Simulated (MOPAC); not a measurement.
# C2H5BN− (SMILES C[BH2-]C#N) at MNDO (COSMO acetone)

What is the energy change on altering one bond length of C2H5BN− at MNDO (COSMO acetone)? 

The calculation is run with MOPAC 23.2.5.

4 further runs of the same task are left out: 1 that didn't finish, 3 set aside as unsound or not needed.

## (1) The structure to begin with

C2H5BN− has 9 atoms, charge -1, and is taken as a singlet. SMILES: `C[BH2-]C#N`. Geometry: relaxed at GFN2-xTB.

Bond lengths: C1–B2 1.652 Å, B2–C3 1.558 Å, C3–N4 1.158 Å, C1–H5 1.094 Å, C1–H6 1.095 Å, C1–H7 1.094 Å, B2–H8 1.224 Å, B2–H9 1.224 Å. Some angles: C1–B2–C3 109.0°, B2–C3–N4 178.8°, C1–B2–H8 110.9°, C1–B2–H9 110.9°, C3–B2–H8 108.1°, C3–B2–H9 107.9°, B2–C1–H5 112.1°, B2–C1–H6 111.5°, B2–C1–H7 112.2°, H8–B2–H9 109.9°.

## (2) The energy at MNDO (COSMO acetone)

File mol.sdf:

```

     RDKit          3D

  9  8  0  0  0  0  0  0  0  0999 V2000
   -0.5861    0.7795   -0.4760 C   0  0  0  0  0  0  0  0  0  0  0  0
    0.1714   -0.1535    0.6577 B   0  0  0  0  0  0  0  0  0  0  0  0
    0.9139   -1.3203   -0.0586 C   0  0  0  0  0  0  0  0  0  0  0  0
    1.4645   -2.2008   -0.5713 N   0  0  0  0  0  0  0  0  0  0  0  0
    0.1182    1.2068   -1.1958 H   0  0  0  0  0  0  0  0  0  0  0  0
   -1.1177    1.6182   -0.0156 H   0  0  0  0  0  0  0  0  0  0  0  0
   -1.3235    0.2131   -1.0516 H   0  0  0  0  0  0  0  0  0  0  0  0
    0.9993    0.5000    1.2788 H   0  0  0  0  0  0  0  0  0  0  0  0
   -0.6399   -0.6431    1.4323 H   0  0  0  0  0  0  0  0  0  0  0  0
  2  1  1  0
  3  2  1  0
  4  3  3  0
  5  1  1  0
  6  1  1  0
  7  1  1  0
  8  2  1  0
  9  2  1  0
M  CHG  1   2  -1
M  END
$$$$
```

File mol.mop:

```
MNDO EPS=20.5 1SCF CHARGE=-1 AUX(PRECISION=6) T=10M THREADS=1


C    0.000000  1    0.000000  1    0.000000  1     0   0   0
B    1.652141  1    0.000000  1    0.000000  1     1   0   0
C    1.557503  1  109.029256  1    0.000000  1     2   1   0
N    2.715508  1  109.482992  1  359.773148  1     2   1   3
H    1.093954  1  112.141941  1  300.149800  1     1   2   3
H    1.094525  1  111.516720  1  180.338074  1     1   2   3
H    1.093564  1  112.201144  1   60.438012  1     1   2   3
H    1.224029  1  110.904244  1  118.931398  1     2   1   3
H    1.223896  1  110.871473  1  241.346480  1     2   1   3
```

Started as:

```console
$ obabel mol.sdf -omopin -xk "MNDO EPS=20.5 1SCF CHARGE=-1 AUX(PRECISION=6) T=10M THREADS=1" -O mol.mop
$ mopac mol.mop
```

mol.out:

```text
MOPAC v23.2.5
MNDO CALCULATION RESULTS
[...]
           Empirical Formula: C2 H5 N B  =     9 atoms
      MOLECULAR POINT GROUP   :   Cs
[...]
     SCF FIELD WAS ACHIEVED
[...]
          FINAL HEAT OF FORMATION =       -108.11524 KCAL/MOL =    -452.35418 KJ/MOL
          VAN DER WAALS AREA      =        105.26 SQUARE ANGSTROMS
          DIELECTRIC ENERGY       =         -2.50350 EV
          COSMO AREA              =        105.26 SQUARE ANGSTROMS
          COSMO VOLUME            =         88.37 CUBIC ANGSTROMS
          IONIZATION POTENTIAL    =         10.659609 EV
          HOMO LUMO ENERGIES (EV) =        -10.660  2.815
          NO. OF FILLED LEVELS    =         11
          MOLECULAR WEIGHT        =         53.8782         POINT GROUP:  Cs
[...]
                             CARTESIAN COORDINATES
   1    C        0.000000000     0.000000000     0.000000000
   2    B        1.652141000     0.000000000     0.000000000
   3    C        2.159966265     1.472388908     0.000000000
   4    N        2.557836306     2.559999409    -0.010135895
   5    H       -0.412313876     0.508931635     0.876197017
   6    H       -0.401441916    -1.018230458     0.006008143
   7    H       -0.413213298     0.499527274    -0.880686945
   8    H        2.088883356    -0.553163064     1.000756580
   9    H        2.088181884    -0.548363124    -1.003537568
           Empirical Formula: C2 H5 N B  =     9 atoms
      MOLECULAR POINT GROUP   :   Cs
[...]
              NET ATOMIC CHARGES AND DIPOLE CONTRIBUTIONS
  ATOM NO.   TYPE          CHARGE      No. of ELECS.   s-Pop       p-Pop
    1          C           0.067880        3.9321     1.21421     2.71791
    2          B          -0.301033        3.3010     1.12051     2.18053
    3          C           0.032820        3.9672     1.33039     2.63679
    4          N          -0.369171        5.3692     1.81367     3.55550
    5          H          -0.052533        1.0525     1.05253
    6          H          -0.053148        1.0531     1.05315
    7          H          -0.052002        1.0520     1.05200
    8          H          -0.136258        1.1363     1.13626
    9          H          -0.136556        1.1366     1.13656
 DIPOLE           X         Y         Z       TOTAL
 POINT-CHG.    -1.647     1.095     0.006     1.977
 HYBRID        -0.248    -0.303     0.005     0.392
 SUM           -1.895     0.791     0.011     2.054
[...]
 * JOB ENDED NORMALLY *
[...]
```

It took 0.02 s on 1 thread of Intel Xeon 6975P-C (Granite Rapids), shared host.

## (3) The distorted shape at the same level

File mol.sdf:

```

     RDKit          3D

  9  8  0  0  0  0  0  0  0  0999 V2000
   -0.6412    0.8677   -0.4247 C   0  0  0  0  0  0  0  0  0  0  0  0
    0.1163   -0.0653    0.7090 B   0  0  0  0  0  0  0  0  0  0  0  0
    0.8588   -1.2322   -0.0073 C   0  0  0  0  0  0  0  0  0  0  0  0
    1.4645   -2.2008   -0.5713 N   0  0  0  0  0  0  0  0  0  0  0  0
    0.0631    1.2950   -1.1444 H   0  0  0  0  0  0  0  0  0  0  0  0
   -1.1728    1.7063    0.0357 H   0  0  0  0  0  0  0  0  0  0  0  0
   -1.3786    0.3012   -1.0003 H   0  0  0  0  0  0  0  0  0  0  0  0
    0.9442    0.5881    1.3301 H   0  0  0  0  0  0  0  0  0  0  0  0
   -0.6950   -0.5549    1.4837 H   0  0  0  0  0  0  0  0  0  0  0  0
  2  1  1  0
  3  2  1  0
  4  3  3  0
  5  1  1  0
  6  1  1  0
  7  1  1  0
  8  2  1  0
  9  2  1  0
M  CHG  1   2  -1
M  END
$$$$
```

File run.mop:

```
1SCF CHARGE=-1 EPS=20.5 MNDO AUX(PRECISION=9) THREADS=1


C    0.000000  1    0.000000  1    0.000000  1     0   0   0
B    1.652141  1    0.000000  1    0.000000  1     1   0   0
C    1.557577  1  109.030503  1    0.000000  1     2   1   0
N    2.831461  1  109.508669  1  359.761779  1     2   1   3
H    1.093888  1  112.139462  1  300.144273  1     1   2   3
H    1.094448  1  111.515124  1  180.332677  1     1   2   3
H    1.093616  1  112.196841  1   60.434445  1     1   2   3
H    1.223975  1  110.908028  1  118.932371  1     2   1   3
H    1.223959  1  110.873781  1  241.345704  1     2   1   3
```

Started as:

```console
$ obabel mol.sdf -omopin -xk "1SCF CHARGE=-1 EPS=20.5 MNDO AUX(PRECISION=9) THREADS=1" -O run.mop
$ mopac run.mop
```

run.out:

```text
MOPAC v23.2.5
MNDO CALCULATION RESULTS
[...]
           Empirical Formula: C2 H5 N B  =     9 atoms
      MOLECULAR POINT GROUP   :   Cs
[...]
     SCF FIELD WAS ACHIEVED
[...]
          FINAL HEAT OF FORMATION =        -93.41266 KCAL/MOL =    -390.83855 KJ/MOL
          VAN DER WAALS AREA      =        106.54 SQUARE ANGSTROMS
          DIELECTRIC ENERGY       =         -2.48504 EV
          COSMO AREA              =        106.54 SQUARE ANGSTROMS
          COSMO VOLUME            =         89.68 CUBIC ANGSTROMS
          IONIZATION POTENTIAL    =         10.333900 EV
          HOMO LUMO ENERGIES (EV) =        -10.334  2.123
          NO. OF FILLED LEVELS    =         11
          MOLECULAR WEIGHT        =         53.8782         POINT GROUP:  Cs
[...]
                             CARTESIAN COORDINATES
   1    C        0.000000000     0.000000000     0.000000000
   2    B        1.652141000     0.000000000     0.000000000
   3    C        2.160022440     1.472447810     0.000000000
   4    N        2.597705927     2.668886515    -0.011096602
   5    H       -0.412245162     0.508825369     0.876208667
   6    H       -0.401385313    -1.018170568     0.005911879
   7    H       -0.413156903     0.499621168    -0.880724711
   8    H        2.088939602    -0.553141699     1.000677791
   9    H        2.088250398    -0.548396520    -1.003566383
           Empirical Formula: C2 H5 N B  =     9 atoms
      MOLECULAR POINT GROUP   :   Cs
[...]
              NET ATOMIC CHARGES AND DIPOLE CONTRIBUTIONS
  ATOM NO.   TYPE          CHARGE      No. of ELECS.   s-Pop       p-Pop
    1          C           0.067586        3.9324     1.21412     2.71829
    2          B          -0.295255        3.2953     1.12180     2.17346
    3          C           0.052666        3.9473     1.37797     2.56937
    4          N          -0.412958        5.4130     1.85639     3.55657
    5          H          -0.050884        1.0509     1.05088
    6          H          -0.050566        1.0506     1.05057
    7          H          -0.050387        1.0504     1.05039
    8          H          -0.129915        1.1299     1.12991
    9          H          -0.130287        1.1303     1.13029
 DIPOLE           X         Y         Z       TOTAL
 POINT-CHG.    -1.847     0.578     0.009     1.936
 HYBRID        -0.221    -0.245     0.004     0.330
 SUM           -2.068     0.333     0.013     2.095
[...]
 * JOB ENDED NORMALLY *
[...]
```

It took 0.02 s on 1 thread of Intel Xeon 6975P-C (Granite Rapids), shared host.

## (4) Summary of results

At MNDO (COSMO acetone):

| quantity | value |
| --- | --- |
| first shape: HOMO energy | -10.66 eV |
| first shape: LUMO energy | 2.81 eV |
| first shape: HOMO–LUMO gap | 13.47 eV |
| first shape: heat of formation | -108.1 kcal/mol |
| distorted shape: HOMO energy | -10.33 eV |
| distorted shape: LUMO energy | 2.12 eV |
| distorted shape: HOMO–LUMO gap | 12.46 eV |
| distorted shape: heat of formation | -93.4 kcal/mol |
| energy change with the C3–N4 bond stretched from 1.158 to 1.274 Å | 0.638 eV |

**Reading.** With the C3–N4 bond stretched from 1.158 to 1.274 Å the energy rises by 0.64 eV (14.7 kcal/mol). The first shape isn't relaxed at this level, so the change isn't measured from a minimum.
